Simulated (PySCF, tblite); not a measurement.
**C₂H₆B₃F₃O₂: geometry, infrared bands and NMR shifts**

Wanted: the infrared bands and NMR shifts of C₂H₆B₃F₃O₂ (`BOB(CC(F)(F)F)OB`), by calculation.

Programs: tblite 0.8.0 and PySCF 2.14.0, with density-fitted response routines of our own. Each step states its level of theory. These are calculated values for one molecule in the gas phase, unless marked as measured. Atoms are numbered from 0 throughout.

### Step 1. The molecule as given

16 atoms, charge 0, multiplicity 1; geometry from: force field or distance geometry start.

Bonds of the start (Å): B0–O1 1.45, O1–B2 1.46, B2–C3 1.60, C3–C4 1.52, C4–F5 1.38, C4–F6 1.39, C4–F7 1.36, B2–O8 1.47, O8–B9 1.47, B0–H10 1.18, B0–H11 1.19, C3–H12 1.11, C3–H13 1.11, B9–H14 1.19, B9–H15 1.19.

### Step 2. Geometry optimisation with GFN2-xTB

The job: settings as JSON, then the geometry in Å.

```
{"job": {"kind": "relax", "xc": "GFN2-xTB", "basis": "xTB"}, "charge": 0, "multiplicity": 1}
B      0.470400     2.409600     0.027300
O      1.222700     1.174800    -0.060800
B      0.387500     0.029100    -0.409400
C     -1.195300     0.143600    -0.198700
C     -1.767800    -1.225900     0.128400
F     -1.158200    -1.686300     1.273500
F     -3.120100    -1.022400     0.355900
F     -1.537200    -2.050700    -0.922700
O      1.075900    -1.265700    -0.369200
B      2.456600    -1.082800     0.095900
H      0.008500     2.813200     1.032000
H      0.224500     2.938700    -1.011600
H     -1.713800     0.468600    -1.125600
H     -1.431700     0.915700     0.558500
H      2.690300    -1.276300     1.248000
H      3.380200    -1.274500    -0.632800
```

Started as:

```console
$ OMP_NUM_THREADS=1 python probes_run.py task.json out
```

One launch serves the whole session: the jobs run in the order shown.

Output:

```text
step      E/eV     max force
  0    -911.01798    4.451
  1    -911.85263    2.969
  2    -912.38606    3.220
  3    -912.52329    1.181
  4    -912.60814    0.631
  5    -912.66941    0.695
  6    -912.73488    0.708
  7    -912.79521    0.713
  8    -912.84599    0.603
  9    -912.90800    0.594
 10    -912.98128    0.737
 11    -913.06459    0.780
 12    -913.14188    0.626
 13    -913.20066    0.626
 14    -913.24483    0.616
 15    -913.28739    0.461
 16    -913.31572    0.429
 17    -913.33157    0.390
 18    -913.34665    0.302
 19    -913.36355    0.288
 20    -913.37620    0.250
 21    -913.38413    0.188
 22    -913.39002    0.233
 23    -913.39630    0.245
 24    -913.40402    0.298
 25    -913.41287    0.223
 26    -913.42242    0.242
 27    -913.43315    0.266
 28    -913.44458    0.279
 29    -913.45581    0.292
 30    -913.46630    0.301
 31    -913.47894    0.305
 32    -913.49278    0.284
 33    -913.50947    0.365
 34    -913.52430    0.416
 35    -913.53845    0.358
 36    -913.54812    0.262
 37    -913.55592    0.162
 38    -913.56071    0.203
 39    -913.56482    0.173
 40    -913.56733    0.116
 41    -913.56941    0.117
 42    -913.57133    0.159
 43    -913.57345    0.185
 44    -913.57575    0.154
 45    -913.57835    0.137
 46    -913.58084    0.130
 47    -913.58318    0.136
 48    -913.58545    0.147
 49    -913.58798    0.146
 50    -913.59050    0.132
 51    -913.59264    0.099
 52    -913.59448    0.090
 53    -913.59638    0.116
 54    -913.59835    0.119
 55    -913.60023    0.100
 56    -913.60185    0.120
 57    -913.60327    0.113
 58    -913.60463    0.105
 59    -913.60568    0.080
 60    -913.60623    0.050
 61    -913.60652    0.050
 62    -913.60676    0.042
 63    -913.60699    0.028
 64    -913.60715    0.029
 65    -913.60726    0.024
 66    -913.60737    0.027
 67    -913.60752    0.032
 68    -913.60766    0.024
 69    -913.60773    0.021
 70    -913.60778    0.019
 71    -913.60782    0.017
 72    -913.60789    0.021
 73    -913.60802    0.026
 74    -913.60817    0.033
 75    -913.60834    0.035
 76    -913.60852    0.032
 77    -913.60868    0.036
 78    -913.60880    0.023
 79    -913.60886    0.014
 80    -913.60888    0.011
 81    -913.60889    0.009
```

Relaxation path: (not every step is listed)

```
step  energy from step 0 (eV)  largest force (eV/Å)
   0                   0.0000                4.4506
   1                  -0.8347                2.9686
   2                  -1.3681                3.2198
   3                  -1.5053                1.1805
   4                  -1.5902                0.6306
   5                  -1.6514                0.6946
   6                  -1.7169                0.7080
   7                  -1.7772                0.7127
   8                  -1.8280                0.6031
  14                  -2.2269                0.6157
  20                  -2.3582                0.2496
  26                  -2.4044                0.2422
  32                  -2.4748                0.2840
  38                  -2.5427                0.2026
  44                  -2.5578                0.1544
  50                  -2.5725                0.1316
  56                  -2.5839                0.1201
  62                  -2.5888                0.0419
  68                  -2.5897                0.0237
  74                  -2.5902                0.0326
  76                  -2.5905                0.0317
  77                  -2.5907                0.0360
  78                  -2.5908                0.0226
  79                  -2.5909                0.0137
  80                  -2.5909                0.0112
  81                  -2.5909                0.0093
```

Distances of close pairs at the start and the end, largest changes first:

```
  bond  before (Å)  after (Å)  change (Å)
 O8–B9       1.468      1.305      -0.163
 B2–O8       1.467      1.317      -0.150
 B0–O1       1.449      1.304      -0.145
 O1–B2       1.460      1.323      -0.137
 C4–F6       1.386      1.348      -0.038
 C4–F5       1.377      1.343      -0.034
 B2–C3       1.601      1.634      +0.034
C3–H12       1.111      1.091      -0.020
```

The final coordinates are the input of the step that follows.

### Step 3. Vibrational analysis with GFN2-xTB

The job: settings as JSON, then the geometry in Å.

```
{"job": {"kind": "ir", "xc": "GFN2-xTB", "basis": "xTB"}, "charge": 0, "multiplicity": 1}
B      0.762183     2.996082    -0.035321
O      0.454296     1.730130    -0.077814
B      0.195926     0.432620    -0.086596
C     -1.361889    -0.047813    -0.203186
C     -1.547444    -1.505093     0.129286
F     -1.103147    -1.822750     1.355961
F     -2.843425    -1.876035     0.103837
F     -0.918086    -2.324500    -0.728567
O      1.159699    -0.462675    -0.016238
B      2.104283    -1.358196     0.080777
H      0.821514     3.545135     1.007194
H      0.960074     3.577509    -1.042498
H     -1.737107     0.103023    -1.216600
H     -1.996003     0.526415     0.473143
H      2.435620    -1.733410     1.147360
H      2.605906    -1.771497    -0.902151
```

Output:

```text
mode    cm-1     km/mol
  1      15.0      2.11
  2      61.5      0.80
  3      76.3      0.56
  4      82.9      0.79
  5      88.6      0.62
  6     108.4      0.25
  7     157.3      0.83
  8     281.8      0.96
  9     285.9      0.41
 10     302.7      0.10
 11     314.5      4.29
 12     322.9      1.21
 13     415.2     16.70
 14     462.2     17.25
 15     478.7      2.81
 16     505.7     26.76
 17     589.9     24.24
 18     688.7      1.76
 19     813.7     22.81
 20     830.7     10.33
 21     887.2     64.56
 22     891.4    159.05
 23     948.4      0.51
 24     954.4    106.23
 25     987.8    209.09
 26    1013.7    288.45
 27    1043.5     16.82
 28    1096.3    196.12
 29    1174.7    142.42
 30    1190.5    161.19
 31    1221.3     19.94
 32    1239.7    152.71
 33    1268.0     63.82
 34    1429.2     21.17
 35    1538.3    209.77
 36    1569.5   1269.12
 37    2539.3    204.07
 38    2550.2    162.89
 39    2552.4    123.00
 40    2567.7    181.32
 41    2996.9      5.23
 42    3008.1      3.16
```

The strongest bands and the atoms that carry them (share of the mass-weighted mode):

```
cm⁻¹  km/mol                                 atoms
 988   209.1  C4 32 %, H13 23 %, H12 20 %, F7 12 %
1014   288.4             C4 47 %, F6 15 %, B2 12 %
1096   196.1  B2 32 %, H15 12 %, H14 12 %, C4 10 %
1538   209.8    O1 37 %, O8 24 %, B0 19 %, B9 11 %
1570  1269.1    O8 33 %, B2 27 %, O1 20 %, B9 12 %
2539   204.1                    H10 51 %, H11 43 %
2550   162.9           H11 47 %, H10 41 %, B0 11 %
2568   181.3           H14 50 %, H15 39 %, B9 11 %
```

### Step 4. NMR shieldings: PBE0/pcSseg-1

The job, as its differences from that of step 3:

```diff
@@ -1,2 +1,2 @@
-{"job": {"kind": "ir", "xc": "GFN2-xTB", "basis": "xTB"}, "charge": 0, "multiplicity": 1}
+{"job": {"kind": "nmr", "xc": "PBE0", "basis": "pcSseg-1"}, "charge": 0, "multiplicity": 1}
 B      0.762183     2.996082    -0.035321
```

With the program's defaults for keys left out, this is: GIAO PBE0/pcSseg-1 NMR shielding, non-relativistic, gas phase.

Output:

```text
coarse grid: 14584 points
cycle   1  E = -603.5027751966  dE =  1.580e+00  |g| = 1.155e+00  |ddm| = 3.397e+00
cycle   2  E = -603.2466235751  dE =  2.562e-01  |g| = 1.721e+00  |ddm| = 1.477e+00
cycle   3  E = -603.7258163039  dE = -4.792e-01  |g| = 1.024e-01  |ddm| = 9.733e-01
cycle   4  E = -603.7275865605  dE = -1.770e-03  |g| = 5.429e-02  |ddm| = 1.014e-01
cycle   5  E = -603.7281378781  dE = -5.513e-04  |g| = 1.194e-02  |ddm| = 3.432e-02
cycle   6  E = -603.7281590509  dE = -2.117e-05  |g| = 3.447e-03  |ddm| = 7.494e-03
cycle   7  E = -603.7281611885  dE = -2.138e-06  |g| = 7.496e-04  |ddm| = 2.525e-03
final grid: 145504 points
cycle   8  E = -603.8256487768  dE = -8.090e-05  |g| = 1.208e-02  |ddm| = 2.890e-02
cycle   9  E = -603.8256226410  dE =  2.614e-05  |g| = 1.767e-02  |ddm| = 1.518e-02
cycle  10  E = -603.8256752641  dE = -5.262e-05  |g| = 9.054e-04  |ddm| = 9.356e-03
cycle  11  E = -603.8256754731  dE = -2.089e-07  |g| = 3.116e-04  |ddm| = 1.214e-03
cycle  12  E = -603.8256754900  dE = -1.697e-08  |g| = 1.163e-04  |ddm| = 2.488e-04
cycle  13  E = -603.8256754923  dE = -2.257e-09  |g| = 2.851e-05  |ddm| = 6.881e-05
cycle  14  E = -603.8256754924  dE = -1.310e-10  |g| = 5.991e-06  |ddm| = 1.871e-05
converged SCF energy = -603.8256754924

GIAO shielding tensors (ppm)
atom      isotropic    diamagn.    paramagn.     s11        s22        s33       span
  0 B       57.883     194.612    -136.730      5.962     57.968    109.719    103.756
  1 O       66.192     389.615    -323.423    -44.222     37.368    205.429    249.651
  2 B       81.802     198.921    -117.119     65.283     78.580    101.544     36.261
  3 C      158.176     256.683     -98.507    139.107    149.534    185.887     46.781
  4 C       50.377     242.074    -191.698     44.310     49.863     56.957     12.646
  5 F      249.920     475.806    -225.886    165.422    248.594    335.744    170.322
  6 F      238.246     469.352    -231.107    148.845    226.132    339.760    190.915
  7 F      250.366     475.128    -224.762    163.849    252.608    334.640    170.791
  8 O       68.995     389.966    -320.971    -42.559     48.927    200.618    243.177
  9 B       57.288     196.034    -138.746      3.531     57.759    110.576    107.045
 10 H       26.261      29.863      -3.602     25.461     26.147     27.175      1.714
 11 H       26.286      29.610      -3.324     25.486     26.169     27.201      1.715
 12 H       29.639      30.452      -0.813     25.920     28.643     34.355      8.435
 13 H       29.767      30.900      -1.133     25.683     29.213     34.406      8.723
 14 H       26.208      30.499      -4.291     25.368     25.677     27.578      2.210
 15 H       26.235      30.269      -4.034     25.461     25.723     27.521      2.060
```

It took 76 s on 1 thread of Arm Neoverse N1, shared host; peak memory 0.88 GiB.

Shifts follow as δ = σ(reference) − σ, with reference shieldings (ppm) from runs at the same level and on the same kind of geometry: 1H TMS 31.72, 13C TMS 186.9, 19F CFCl3 170.9, 17O H2O 336.1, 11B BF3·OEt2 100.1. The references are single molecules in the gas phase, so shifts against H2O, NH3, PH3, H3PO4 or CFCl3 are not on the usual liquid scales and can be off by tens of ppm. Atoms listed in one row are averaged.

```
             atoms                         environment  σ (ppm)  δ (ppm)  δ scaled to CDCl3
                C4                          CF3 carbon     50.4    136.5              131.4
                C3                 sp3 CH2 bonded to B    158.2     28.7               26.1
H10, H11, H14, H15     hydrogen on a boron bonded to O    26.25     5.47                  –
          H12, H13  hydrogen on an sp3 CH2 bonded to B    29.70     2.01               2.00
            B0, B9              boron bonded to O, 2 H     57.6     42.5                  –
                B2              boron bonded to C, 2 O     81.8     18.3                  –
            O1, O8                oxygen bonded to 2 B     67.6    268.5                  –
        F5, F6, F7             fluorine of a CF3 group    246.2    -75.2                  –
```

The scaled column applies a straight-line fit of computed shieldings to shifts measured in CDCl3, and one for carbons that bear F (root-mean-square error 0.16 ppm for H, 1.9 ppm for C).

Charges from the same density, by scheme (e):

```
     atoms  Mulliken    IAO  Hirshfeld  ESP fit
    B0, B9      0.25   0.18       0.19     0.41
    O1, O8     -0.35  -0.35      -0.17    -0.28
        B2      0.66   0.52       0.29     0.49
        C3     -0.54  -0.48      -0.17    -0.63
        C4      0.77   0.81       0.26     0.70
F5, F6, F7     -0.28  -0.29      -0.10    -0.22
```

Mayer bond orders: B0–O1 1.21, O1–B2 1.09, B2–C3 0.90, C3–C4 1.06, C4–F5 0.99, C4–F6 1.00, C4–F7 0.99, B2–O8 1.11, O8–B9 1.19.

The fields below are evaluated on a grid from the run's orbitals.

Frontier orbitals at PBE0/pcSseg-1, with the share of their density that lies nearest to each atom:

```
orbital  energy (eV)                                                                     lies on
   HOMO        -8.46  O1, O8 about 17 % each; H14, H15 about 16 % each; H10, H11 about 12 % each
   LUMO        -0.96                                  B0 37 %; H10, H11 about 13 % each; B9 11 %
```

ELF in a plane through or near 8 of the atoms.

Ten even steps from ' ' (0.00) to '@' (0.95):
```
                                                        
                                                        
                                                        
                                                        
                          ......    ..::..              
                        --%%@@**  ..**%%##--..          
                        ++@@@@%%....##==++##--          
          ......::==--  ::##++::%%****%%%%##--          
        ..====  ++%%%%==--%%**--@@--++--..              
        ::++::@@**##++%%..--@@**==--====..              
        ..--::..##%%%%##  ::++::    ..::::..            
              ..==++::..##%%**%%::    ....              
                      ..%%##**%%==                      
                      ::**##::  ....                    
                        ....  --==::                    
                          ..==++==::                    
                            ..::..                      
                                                        
                                                        
                                                        
```
The map spans 12.6 Å across and 11.3 Å up, centred on the molecule. Atoms in the plane (x, y in Å): B0 (-3.1, 0.3), O1 (-1.8, 0.2), B2 (-0.5, 0.0), C3 (0.5, 1.3), C4 (2.0, 0.9), F6 (2.8, 2.0), O8 (0.0, -1.2), B9 (0.5, -2.4).

On the surface of density 0.002 e/bohr³ the electrostatic potential runs from -0.67 V near F6 to 1.55 V near B0.

### Step 5. Summary of results

| quantity | value |
| --- | --- |
| strongest single infrared mode (GFN2-xTB) | 1570 cm⁻¹, 1269 km/mol |
| zero-point energy (GFN2-xTB) | 59.4 kcal/mol |
| 13C shifts against TMS (PBE0/pcSseg-1) | 136.5, 28.7 ppm |
| 1H shifts against TMS (PBE0/pcSseg-1, means over atoms taken as alike) | 5.47, 2.01 ppm |
| 11B shifts against BF3·OEt2 (PBE0/pcSseg-1, means over atoms taken as alike) | 42.5, 18.3 ppm |
| 17O shifts against H2O (PBE0/pcSseg-1, means over atoms taken as alike) | 268.5 ppm |
| 19F shifts against CFCl3 (PBE0/pcSseg-1, means over atoms taken as alike) | -75.2 ppm |
| surface potential, least and greatest | -0.67 V and 1.55 V |

The optimisation took 81 steps and gained 2.591 eV; among the close pairs (by a distance rule), O8–B9 changed most, from 1.468 to 1.305 Å. No mode is imaginary among the 42: a minimum at this level. The strongest single mode, at 1570 cm⁻¹, is spread over several atoms, O8, B2, O1, B9 among them. GFN2-xTB is a fitted tight-binding method: band positions and strengths are rough. Its intensities can rank the bands wrongly. At PBE0/pcSseg-1: The largest span, 246 ppm, is at O1, O8, where the paramagnetic term is -322 ppm. At PBE0/pcSseg-1, counted by nearest atom on the grid, the HOMO lies on O1, O8 about 17 % each; H14, H15 about 16 % each, the LUMO on B0 37 %; H10, H11 about 13 % each.
